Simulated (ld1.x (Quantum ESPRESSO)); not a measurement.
# Ytterbium: generating and testing an ultrasoft potential

Do these settings give a usable potential? It is generated, then checked for transferability, scattering, ghosts and hardness.

Method: ld1.x (Quantum ESPRESSO) 7.5, PBEsol, scalar-relativistic.

## 1. The design

Typed settings, in words:

* element: ytterbium (Yb, Z = 70)
* type: ultrasoft
* frozen core: [Kr] 4d10
* valence charge: 24
* reference configuration: 4f14 5s2 5p6 5d0 6s0.5 6p0 (charge +1.5)
* partial waves: 5s (bound): rcut 1.55, rcutus 1.80 bohr; 6s (bound): rcut 1.55, rcutus 1.80 bohr; 5p (bound): rcut 1.90, rcutus 2.50 bohr; 6p (bound, empty): rcut 1.90, rcutus 2.50 bohr; 5d (bound, empty): rcut 3.20, rcutus 3.40 bohr; 5d channel at 2.8 Ry: rcut 3.20, rcutus 3.40 bohr; 4f (bound): rcut 1.20, rcutus 1.25 bohr; 4f channel at 1.2 Ry: rcut 1.20, rcutus 1.25 bohr
* local potential: all-electron potential smoothed inside 2.05 bohr (lloc = -1)
* core correction: not asked for
* augmentation charge: PSQ, radius 1.10 bohr

## 2. The generation run

Contents of Yb.in:

```
 &input
   title='Yb', zed=70., rel=1, dft='PBESOL', iswitch=3,
   config='[Xe] 4f14 5d0 6s0.5 6p0',
   nld=4, rlderiv=3.70, eminld=-7.0, emaxld=5.0, deld=0.02
 /
 &inputp
   pseudotype=3, tm=.true., lloc=-1, rcloc=2.05,
   nlcc=.false.,
   which_augfun='PSQ', rmatch_augfun=1.10,
   file_pseudopw='Yb.UPF', file_wfcaegen='ae.wfc', file_wfcncgen='nc.wfc', file_beta='beta', file_chi='chi', file_wfcusgen='us.wfc'
 /
8
5S  1  0   2.00   0.00  1.55  1.80  0.0
6S  2  0   0.50   0.00  1.55  1.80  0.0
5P  2  1   6.00   0.00  1.90  2.50  0.0
6P  3  1   0.00   0.00  1.90  2.50  0.0
5D  3  2   0.00   0.00  3.20  3.40  0.0
5D  3  2   0.00   2.80  3.20  3.40  0.0
4F  4  3  14.00   0.00  1.20  1.25  0.0
4F  4  3   0.00   1.20  1.20  1.25  0.0
 &test
   configts(1)='4f14 5s2 5p6 5d0 6s0.5 6p0'
 /
```

On the command line:

```bash
$ ld1.x < Yb.in > Yb.out
```

Output in Yb.out (without the banner and most projector matrices):

```text
     Program LD1 v.7.5
     --------------------------- All-electron run ----------------------------

     Yb
     scalar relativistic calculation

     atomic number is 70.00
     dft =PBESOL   lsd =0 sic =0 latt =0  beta=0.20 tr2=1.0E-14
     Exchange-correlation= PBESOL
                           (   1   4  10   8   0   0   0)
     mesh =1269 r(mesh) =  99.63413 a.u. xmin = -7.00 dx = 0.01250
     1 Ry =  13.60569312 eV, c = 137.03599908

     n l     nl                  e(Ry)          e(Ha)          e(eV)
     1 0     1S 1( 2.00)     -4500.5204     -2250.2602    -61232.6994
     2 0     2S 1( 2.00)      -763.1622      -381.5811    -10383.3503
     2 1     2P 1( 6.00)      -672.7298      -336.3649     -9152.9548
     3 0     3S 1( 2.00)      -172.5933       -86.2967     -2348.2520
     3 1     3P 1( 6.00)      -145.3389       -72.6695     -1977.4370
     4 0     4S 1( 2.00)       -34.5530       -17.2765      -470.1178
     4 1     4P 1( 6.00)       -25.6080       -12.8040      -348.4144
     3 2     3D 1(10.00)      -112.1582       -56.0791     -1525.9905
     5 0     5S 1( 2.00)        -4.8252        -2.4126       -65.6507
     5 1     5P 1( 6.00)        -2.8007        -1.4003       -38.1054
     4 2     4D 1(10.00)       -13.8412        -6.9206      -188.3187
     4 3     4F 1(14.00)        -0.9997        -0.4999       -13.6018
     5 2     5D 1( 0.00)        -0.7183        -0.3592        -9.7736
     6 0     6S 1( 0.50)        -0.8897        -0.4448       -12.1048
     6 1     6P 1( 0.00)        -0.5793        -0.2896        -7.8815

     final scf error:  9.5E-15 reached in  28 iterations

     Etot =  -28110.003018 Ry,  -14055.001509 Ha, -382456.074747 eV

     Ekin =   30635.330948 Ry,   15317.665474 Ha,  416814.911603 eV
     Encl =  -69156.935724 Ry,  -34578.467862 Ha, -940928.044784 eV
     Eh   =   10987.964545 Ry,    5493.982273 Ha,  149498.873648 eV
     Exc  =    -576.362787 Ry,    -288.181394 Ha,   -7841.815214 eV

     normalization and overlap integrals

     s(1S/1S) =  1.000000  <r> =   0.0197  <r2> =    0.0005  r(max) =   0.0123
     s(2S/2S) =  1.000000  <r> =   0.0833  <r2> =    0.0082  r(max) =   0.0708
     s(2P/2P) =  1.000000  <r> =   0.0742  <r2> =    0.0067  r(max) =   0.0572
     s(3S/3S) =  1.000000  <r> =   0.2168  <r2> =    0.0537  r(max) =   0.1997
     s(3P/3P) =  1.000000  <r> =   0.2163  <r2> =    0.0542  r(max) =   0.1972
     s(4S/4S) =  1.000000  <r> =   0.4880  <r2> =    0.2690  r(max) =   0.4557
     s(4P/4P) =  1.000000  <r> =   0.5184  <r2> =    0.3060  r(max) =   0.4790
     s(3D/3D) =  1.000000  <r> =   0.1961  <r2> =    0.0451  r(max) =   0.1595
     s(5S/5S) =  1.000000  <r> =   1.2077  <r2> =    1.6445  r(max) =   1.0661
     s(5P/5P) =  1.000000  <r> =   1.4437  <r2> =    2.3770  r(max) =   1.2386
     s(4D/4D) =  1.000000  <r> =   0.5603  <r2> =    0.3647  r(max) =   0.4912
     s(4F/4F) =  1.000000  <r> =   0.7829  <r2> =    0.8463  r(max) =   0.4851
     s(5D/5D) =  1.000000  <r> =   2.5759  <r2> =    7.9833  r(max) =   1.8946
     s(6S/6S) =  1.000000  <r> =   3.3850  <r2> =   12.8901  r(max) =   2.9713
     s(6P/6P) =  1.000000  <r> =   4.3736  <r2> =   21.5123  r(max) =   3.8632

     ------------------------ End of All-electron run ------------------------

     --------------------- Generating US pseudopotential ---------------------

      Generating local potential from pseudized AE potential:
      Matching radius rcloc =   2.0500

      Local pseudo, rcloc= 2.068 Estimated cut-off energy=     5.57 Ry
      Wfc-us  5S rcutus= 1.780  Estimated cut-off energy=    16.94 Ry
      Wfc-us  6S rcutus= 1.780  Estimated cut-off energy=    33.32 Ry
      Wfc-us  5P rcutus= 2.526  Estimated cut-off energy=    13.58 Ry
      Wfc-us  6P rcutus= 2.526  Estimated cut-off energy=    25.60 Ry
      Wfc-us  5D rcutus= 3.409  Estimated cut-off energy=    10.03 Ry
      Wfc-us  5D rcutus= 3.409  Estimated cut-off energy=    13.20 Ry
      Wfc-us  4F rcutus= 1.254  Estimated cut-off energy=   101.08 Ry
      Wfc-us  4F rcutus= 1.254  Estimated cut-off energy=   166.84 Ry

     Q pseudized with Bessel functions
     Expected ecutrho=     550.6003 due to l1=  3   l2=  3

     ------------------- End of pseudopotential generation -------------------

     [... the all-electron block is printed once more ...]


     Computing logarithmic derivative in   3.69793
     Computing logarithmic derivative in   3.69793
     Computing the partial wave expansion
     R is outside the sphere for l=    0 j= 0.00
     R is outside the sphere for l=    0 j= 0.00
     R is outside the sphere for l=    1 j= 0.00
     R is outside the sphere for l=    1 j= 0.00
     R is outside the sphere for l=    2 j= 0.00
     R is outside the sphere for l=    2 j= 0.00
     R is outside the sphere for l=    3 j= 0.00
     R is outside the sphere for l=    3 j= 0.00

     ---------------------- Testing the pseudopotential ----------------------

     Yb
     scalar relativistic calculation

     atomic number is 70.00   valence charge is 24.00
     dft =PBESOL   lsd =0 sic =0 latt =0  beta=0.20 tr2=1.0E-14
     mesh =1269 r(mesh) =  99.63413 xmin = -7.00 dx = 0.01250

     n l     nl             e AE (Ry)        e PS (Ry)    De AE-PS (Ry)
     4 3     4F   1(14.00)       -0.99971       -0.99968       -0.00003
     1 0     5S   1( 2.00)       -4.82524       -4.82521       -0.00003
     2 1     5P   1( 6.00)       -2.80069       -2.80067       -0.00002
     3 2     5D   1( 0.00)       -0.71834       -0.71834       -0.00001
     2 0     6S   1( 0.50)       -0.88968       -0.88967       -0.00001
     3 1     6P   1( 0.00)       -0.57928       -0.57928       -0.00001

     eps = 6.0E-15  iter =  7

     Etot =  -28110.003018 Ry,  -14055.001509 Ha, -382456.074747 eV
     Etotps =  -484.884314 Ry,    -242.442157 Ha,   -6597.187179 eV

     Ekin =     108.010528 Ry,      54.005264 Ha,    1469.558103 eV
     Encl =   -1023.437347 Ry,    -511.718673 Ha,  -13924.574469 eV
     Ehrt =     457.335828 Ry,     228.667914 Ha,    6222.370930 eV
     Ecxc =     -42.559577 Ry,     -21.279789 Ha,    -579.052546 eV
     Epseu=      15.766253 Ry,       7.883127 Ha,     214.510802 eV

     ---------------------- End of pseudopotential test ----------------------
```

Wall time 3.2 s (1 thread of Neoverse-V1, shared host). This counts the later configuration tests of the new file too.

Partial waves on a coarse radial grid (AE all-electron, PS pseudo):

| r (bohr) | 4f AE | 4f PS |
| --- | --- | --- |
| 0.170 | 0.4004 | 0.0058 |
| 0.340 | 1.0162 | 0.0765 |
| 0.510 | 1.1466 | 0.2769 |
| 0.680 | 1.0313 | 0.5415 |
| 0.850 | 0.8632 | 0.7060 |
| 1.020 | 0.7071 | 0.6899 |
| 1.190 | 0.5770 | 0.5771 |
| 1.360 | 0.4722 | 0.4722 |
| 1.530 | 0.3885 | 0.3885 |
| 1.700 | 0.3216 | 0.3216 |
| 1.870 | 0.2678 | 0.2678 |
| 2.040 | 0.2242 | 0.2242 |
| 2.210 | 0.1886 | 0.1886 |
| 2.380 | 0.1593 | 0.1593 |
| 2.550 | 0.1351 | 0.1351 |
| 2.720 | 0.1150 | 0.1150 |
| 2.890 | 0.0982 | 0.0982 |
| 3.060 | 0.0841 | 0.0841 |
| 3.230 | 0.0721 | 0.0721 |
| 3.400 | 0.0620 | 0.0620 |
| 3.570 | 0.0533 | 0.0533 |
| 3.740 | 0.0460 | 0.0460 |
| 3.910 | 0.0396 | 0.0396 |
| 4.080 | 0.0342 | 0.0342 |
| 4.250 | 0.0295 | 0.0295 |
| 4.420 | 0.0255 | 0.0255 |

## 3. Transferability test

Contents of Yb.test.in:

```
 &input
   title='Yb', zed=70., rel=1, dft='PBESOL', iswitch=2,
   config='[Xe] 4f14 5d0 6s0.5 6p0'
 /
 &test
   file_pseudo='Yb.UPF', nconf=8,
   configts(1)='4f14 5s2 5p6 5d0 6s0.5 6p0',
   configts(2)='4f14 5s2 5p6 5d0 6s2 6p0',
   configts(3)='4f14 5s2 5p6 5d0 6s1 6p0',
   configts(4)='4f14 5s2 5p6 5d0 6s0 6p0',
   configts(5)='4f14 5s2 5p6 5d0 6s0 6p2',
   configts(6)='4f13 5s2 5p6 5d1 6s1 6p0',
   configts(7)='4f12 5s2 5p6 5d0 6s0 6p0',
   configts(8)='4f14 5s1 5p6 5d0 6s2 6p0'
 /
```

On the command line:

```bash
$ ld1.x < Yb.test.in > Yb.test.out
```

Yb.test.out, the pseudopotential blocks, each with the warnings that came before it:

```text
     ---------------------- Testing the pseudopotential ----------------------

     Yb
     scalar relativistic calculation

     atomic number is 70.00   valence charge is 24.00
     dft =PBESOL   lsd =0 sic =0 latt =0  beta=0.20 tr2=1.0E-14
     mesh =1269 r(mesh) =  99.63413 xmin = -7.00 dx = 0.01250

     n l     nl             e AE (Ry)        e PS (Ry)    De AE-PS (Ry)
     4 3     4F   1(14.00)       -0.99971       -0.99968       -0.00003
     1 0     5S   1( 2.00)       -4.82524       -4.82521       -0.00003
     2 1     5P   1( 6.00)       -2.80069       -2.80067       -0.00002
     3 2     5D   1( 0.00)       -0.71834       -0.71834       -0.00001
     2 0     6S   1( 0.50)       -0.88968       -0.88967       -0.00001
     3 1     6P   1( 0.00)       -0.57928       -0.57928       -0.00001

     eps = 6.1E-15  iter =  7

     Etot =  -28110.003018 Ry,  -14055.001509 Ha, -382456.074747 eV
     Etotps =  -484.884315 Ry,    -242.442157 Ha,   -6597.187185 eV

     Ekin =     108.010528 Ry,      54.005264 Ha,    1469.558096 eV
     Encl =   -1023.437347 Ry,    -511.718673 Ha,  -13924.574471 eV
     Ehrt =     457.335828 Ry,     228.667914 Ha,    6222.370932 eV
     Ecxc =     -42.559577 Ry,     -21.279789 Ha,    -579.052546 eV
     Epseu=      15.766253 Ry,       7.883127 Ha,     214.510804 eV

     ---------------------- End of pseudopotential test ----------------------

     ---------------------- Testing the pseudopotential ----------------------

     Yb
     [...]
     n l     nl             e AE (Ry)        e PS (Ry)    De AE-PS (Ry)
     4 3     4F   1(14.00)       -0.22488       -0.22417       -0.00070
     1 0     5S   1( 2.00)       -4.04038       -4.03969       -0.00069
     2 1     5P   1( 6.00)       -2.01824       -2.01772       -0.00051
     3 2     5D   1( 0.00)       -0.04986       -0.05056        0.00071
     2 0     6S   1( 2.00)       -0.28930       -0.28936        0.00006
     3 1     6P   1( 0.00)       -0.07968       -0.08108        0.00141

     eps = 4.9E-15  iter = 13

     Etot =  -28110.876065 Ry,  -14055.438033 Ha, -382467.953163 eV
     Etotps =  -485.757743 Ry,    -242.878872 Ha,   -6609.070790 eV
     dEtot_ae =      -0.873047 Ry
     dEtot_ps =      -0.873429 Ry,   Delta E=       0.000381 Ry

     [...]
     ---------------------- End of pseudopotential test ----------------------

     ---------------------- Testing the pseudopotential ----------------------

     Yb
     [...]
     n l     nl             e AE (Ry)        e PS (Ry)    De AE-PS (Ry)
     4 3     4F   1(14.00)       -0.72019       -0.71947       -0.00073
     1 0     5S   1( 2.00)       -4.54179       -4.54113       -0.00066
     2 1     5P   1( 6.00)       -2.51872       -2.51821       -0.00051
     3 2     5D   1( 0.00)       -0.47562       -0.47606        0.00044
     2 0     6S   1( 1.00)       -0.68059       -0.68055       -0.00003
     3 1     6P   1( 0.00)       -0.40311       -0.40342        0.00031

     eps = 1.0E-14  iter =  9

     Etot =  -28110.395071 Ry,  -14055.197535 Ha, -382461.408896 eV
     Etotps =  -485.276530 Ry,    -242.638265 Ha,   -6602.523542 eV
     dEtot_ae =      -0.392053 Ry
     dEtot_ps =      -0.392215 Ry,   Delta E=       0.000162 Ry

     [...]
     ---------------------- End of pseudopotential test ----------------------

     ---------------------- Testing the pseudopotential ----------------------

     Yb
     [...]
     n l     nl             e AE (Ry)        e PS (Ry)    De AE-PS (Ry)
     4 3     4F   1(14.00)       -1.29810       -1.29958        0.00148
     1 0     5S   1( 2.00)       -5.12795       -5.12926        0.00131
     2 1     5P   1( 6.00)       -3.10080       -3.10183        0.00103
     3 2     5D   1( 0.00)       -0.97780       -0.97708       -0.00071
     2 0     6S   1( 0.00)       -1.10689       -1.10702        0.00013
     3 1     6P   1( 0.00)       -0.75592       -0.75660        0.00068

     eps = 3.5E-16  iter = 13

     Etot =  -28109.503842 Ry,  -14054.751921 Ha, -382449.283110 eV
     Etotps =  -484.384916 Ry,    -242.192458 Ha,   -6590.392526 eV
     dEtot_ae =       0.499176 Ry
     dEtot_ps =       0.499398 Ry,   Delta E=      -0.000222 Ry

     [...]
     ---------------------- End of pseudopotential test ----------------------

     ---------------------- Testing the pseudopotential ----------------------

     Yb
     [...]
     n l     nl             e AE (Ry)        e PS (Ry)    De AE-PS (Ry)
     4 3     4F   1(14.00)       -0.44787       -0.45296        0.00509  !
     1 0     5S   1( 2.00)       -4.27265       -4.27837        0.00572  !
     2 1     5P   1( 6.00)       -2.24791       -2.25287        0.00496
     3 2     5D   1( 0.00)       -0.20016       -0.20195        0.00179
     2 0     6S   1( 0.00)       -0.40734       -0.40847        0.00113
     3 1     6P   1( 2.00)       -0.17145       -0.17219        0.00074

     eps = 7.6E-15  iter = 14

     Etot =  -28110.430673 Ry,  -14055.215337 Ha, -382461.893293 eV
     Etotps =  -485.312848 Ry,    -242.656424 Ha,   -6603.017676 eV
     dEtot_ae =      -0.427655 Ry
     dEtot_ps =      -0.428533 Ry,   Delta E=       0.000878 Ry

     [...]
     ---------------------- End of pseudopotential test ----------------------

     Warning: n=2, l=1 expected 0 nodes, found 1
     Warning: n=4, l=3 expected 0 nodes, found 1
     ---------------------- Testing the pseudopotential ----------------------

     Yb
     [...]
     n l     nl             e AE (Ry)        e PS (Ry)    De AE-PS (Ry)
     4 3     4F   1(13.00)       -1.19995       -1.26604        0.06609  !
     1 0     5S   1( 2.00)       -4.85544       -4.93930        0.08386  !
     2 1     5P   1( 6.00)       -2.77314       -2.83144        0.05830  !
     3 2     5D   1( 1.00)       -0.58709       -0.58040       -0.00668  !
     2 0     6S   1( 1.00)       -0.74149       -0.75025        0.00877  !
     3 1     6P   1( 0.00)       -0.43714       -0.44287        0.00572  !

     eps = 4.9E-15  iter = 15

     Etot =  -28109.969174 Ry,  -14054.984587 Ha, -382455.614282 eV
     Etotps =  -484.822161 Ry,    -242.411080 Ha,   -6596.341540 eV
     dEtot_ae =       0.033844 Ry
     dEtot_ps =       0.062154 Ry,   Delta E=      -0.028310 Ry

     [...]
     ---------------------- End of pseudopotential test ----------------------

     Warning: n=1, l=0 expected 0 nodes, found 1
     Warning: n=3, l=2 expected 0 nodes, found 1
     ---------------------- Testing the pseudopotential ----------------------

     Yb
     [...]
     n l     nl             e AE (Ry)        e PS (Ry)    De AE-PS (Ry)
     4 3     4F   1(12.00)       -4.20535       -4.47103        0.26568  !
     1 0     5S   1( 2.00)       -7.61534       -7.80387        0.18853  !
     2 1     5P   1( 6.00)       -5.41430       -5.52492        0.11062  !
     3 2     5D   1( 0.00)       -2.82681       -2.98662        0.15982  !
     2 0     6S   1( 0.00)       -2.50952       -2.53347        0.02396  !
     3 1     6P   1( 0.00)       -1.95659       -2.12316        0.16658  !

     eps = 3.7E-15  iter = 19

     Etot =  -28104.131560 Ry,  -14052.065780 Ha, -382376.189500 eV
     Etotps =  -478.813444 Ry,    -239.406722 Ha,   -6514.588776 eV
     dEtot_ae =       5.871457 Ry
     dEtot_ps =       6.070871 Ry,   Delta E=      -0.199414 Ry

     [...]
     ---------------------- End of pseudopotential test ----------------------

     ---------------------- Testing the pseudopotential ----------------------

     Yb
     [...]
     n l     nl             e AE (Ry)        e PS (Ry)    De AE-PS (Ry)
     4 3     4F   1(14.00)       -1.18269       -1.23018        0.04749  !
     1 0     5S   1( 1.00)       -4.98419       -5.02692        0.04274  !
     2 1     5P   1( 6.00)       -2.91049       -2.93994        0.02944  !
     3 2     5D   1( 0.00)       -0.69296       -0.67335       -0.01961  !
     2 0     6S   1( 2.00)       -0.80735       -0.80931        0.00196
     3 1     6P   1( 0.00)       -0.47968       -0.48296        0.00328

     eps = 2.4E-15  iter = 17

     Etot =  -28106.380770 Ry,  -14053.190385 Ha, -382406.791552 eV
     Etotps =  -481.239767 Ry,    -240.619884 Ha,   -6547.600591 eV
     dEtot_ae =       3.622248 Ry
     dEtot_ps =       3.644547 Ry,   Delta E=      -0.022299 Ry

     [...]
     ---------------------- End of pseudopotential test ----------------------
```

The tests as a table, with energies relative to 4f14 5s2 5p6 5d0 6s0.5 6p0. A star marks tests that logged a warning.

```csv
valence configuration,charge,ΔE all-electron (eV),error AE − PS (meV)
4f14 5s2 5p6 5d0 6s2 6p0,0,-11.878,+5.2
4f14 5s2 5p6 5d0 6s1 6p0,+1,-5.334,+2.2
4f14 5s2 5p6 5d0 6s0 6p0,+2,6.792,-3.0
4f14 5s2 5p6 5d0 6s0 6p2,0,-5.819,+12
4f13 5s2 5p6 5d1 6s1 6p0 *,+1,0.460,-385
4f12 5s2 5p6 5d0 6s0 6p0 *,+4,79.885,-2713
4f14 5s1 5p6 5d0 6s2 6p0,+1,49.283,-303
```

## 4. Logarithmic derivatives

Taken from the files of the generation run. The phase is arctan(r·u′/u) with u = r·R, unwrapped, with energies in Ry. A pole is an energy at which the radial function vanishes at the test radius. The pseudo phase is shifted by a multiple of π to meet the all-electron one at the reference energy. Levels narrower than the energy grid can be missing from the poles. Left out: s, p, where the overlap operator is not positive , so their phases aren't trusted. The last column is the largest difference on the grid between −1 and +1 Ry.

| channel | radius (bohr) | reference (Ry) | poles AE | poles PS | window around the reference with phases within 0.05 rad (Ry) | largest difference near zero (rad) |
| --- | --- | --- | --- | --- | --- | --- |
| d | 3.70 | -0.72 | -0.47, 2.48 | -0.47, 2.48 | the whole range | 0.022 |
| f | 3.70 | -1.00 | -0.99, 1.55 | -0.99, 1.55 | the whole range | 0.000 |

Phases (rad) along the scan:

| E (Ry) | d AE | d PS | f AE | f PS |
| --- | --- | --- | --- | --- |
| -7.00 | 1.464 | 1.464 | 1.468 | 1.468 |
| -6.48 | 1.459 | 1.459 | 1.464 | 1.464 |
| -5.96 | 1.454 | 1.454 | 1.459 | 1.459 |
| -5.44 | 1.448 | 1.447 | 1.454 | 1.454 |
| -4.92 | 1.440 | 1.440 | 1.447 | 1.447 |
| -4.40 | 1.431 | 1.431 | 1.440 | 1.440 |
| -3.88 | 1.421 | 1.420 | 1.431 | 1.431 |
| -3.36 | 1.407 | 1.406 | 1.421 | 1.421 |
| -2.84 | 1.388 | 1.387 | 1.407 | 1.407 |
| -2.32 | 1.360 | 1.359 | 1.389 | 1.389 |
| -1.80 | 1.312 | 1.311 | 1.364 | 1.364 |
| -1.28 | 1.189 | 1.189 | 1.321 | 1.321 |
| -0.76 | -0.696 | -0.696 | -1.870 | -1.870 |
| -0.24 | -1.716 | -1.717 | -2.035 | -2.035 |
| 0.28 | -1.995 | -1.999 | -2.835 | -2.835 |
| 0.80 | -3.301 | -3.323 | -4.369 | -4.369 |
| 1.32 | -4.416 | -4.418 | -4.653 | -4.653 |
| 1.84 | -4.612 | -4.612 | -4.777 | -4.777 |
| 2.36 | -4.697 | -4.697 | -4.911 | -4.910 |
| 2.88 | -4.758 | -4.758 | -5.356 | -5.350 |
| 3.40 | -4.822 | -4.822 | -7.357 | -7.349 |
| 3.92 | -4.927 | -4.928 | -7.693 | -7.690 |
| 4.44 | -5.292 | -5.297 | -7.789 | -7.787 |
| 4.96 | -7.204 | -7.212 | -7.843 | -7.841 |

## 5. Cutoff and ghost test in a Bessel basis

A separate test, outside the generator: the pseudo-atom's Hamiltonian at the reference potential is diagonalised in spherical Bessel functions j_l(qr) that vanish at 20 bohr, with q² up to the cutoff.

No cutoffs are read. The overlap operator is not positive in s, p (lowest eigenvalue -1.823), so the test is not defined there. The ghost test is not conclusive.

## 6. Outcome

| quantity | value |
| --- | --- |
| cutoffs | not determined |
| bound ghosts | not determined |
| largest test error (AE − PS) | -2713 meV, for 4f12 5s2 5p6 5d0 6s0 6p0 (one of 2 tests with a warning) |
| largest phase difference near zero energy, channels read | 0.022 rad |
| lowest eigenvalue of the overlap (Bessel basis) | -1.823 (p) |
| density cutoff estimated by the generator | 551 Ry |

**Reading.** The overlap operator is not positive definite in s, p, so a plane-wave run would break down once the basis is large enough. By total energies transferability is poor: the largest error is 2713 meV on 79.9 eV, for 4f12 5s2 5p6 5d0 6s0 6p0. That test lies far up in energy; among those under 40 eV, nearer to bonding, the largest error is 385 meV. No cutoffs are read. Ghosts could not be judged. Near zero energy the phases of the channels with partial waves that could be evaluated agree within 0.022 rad.
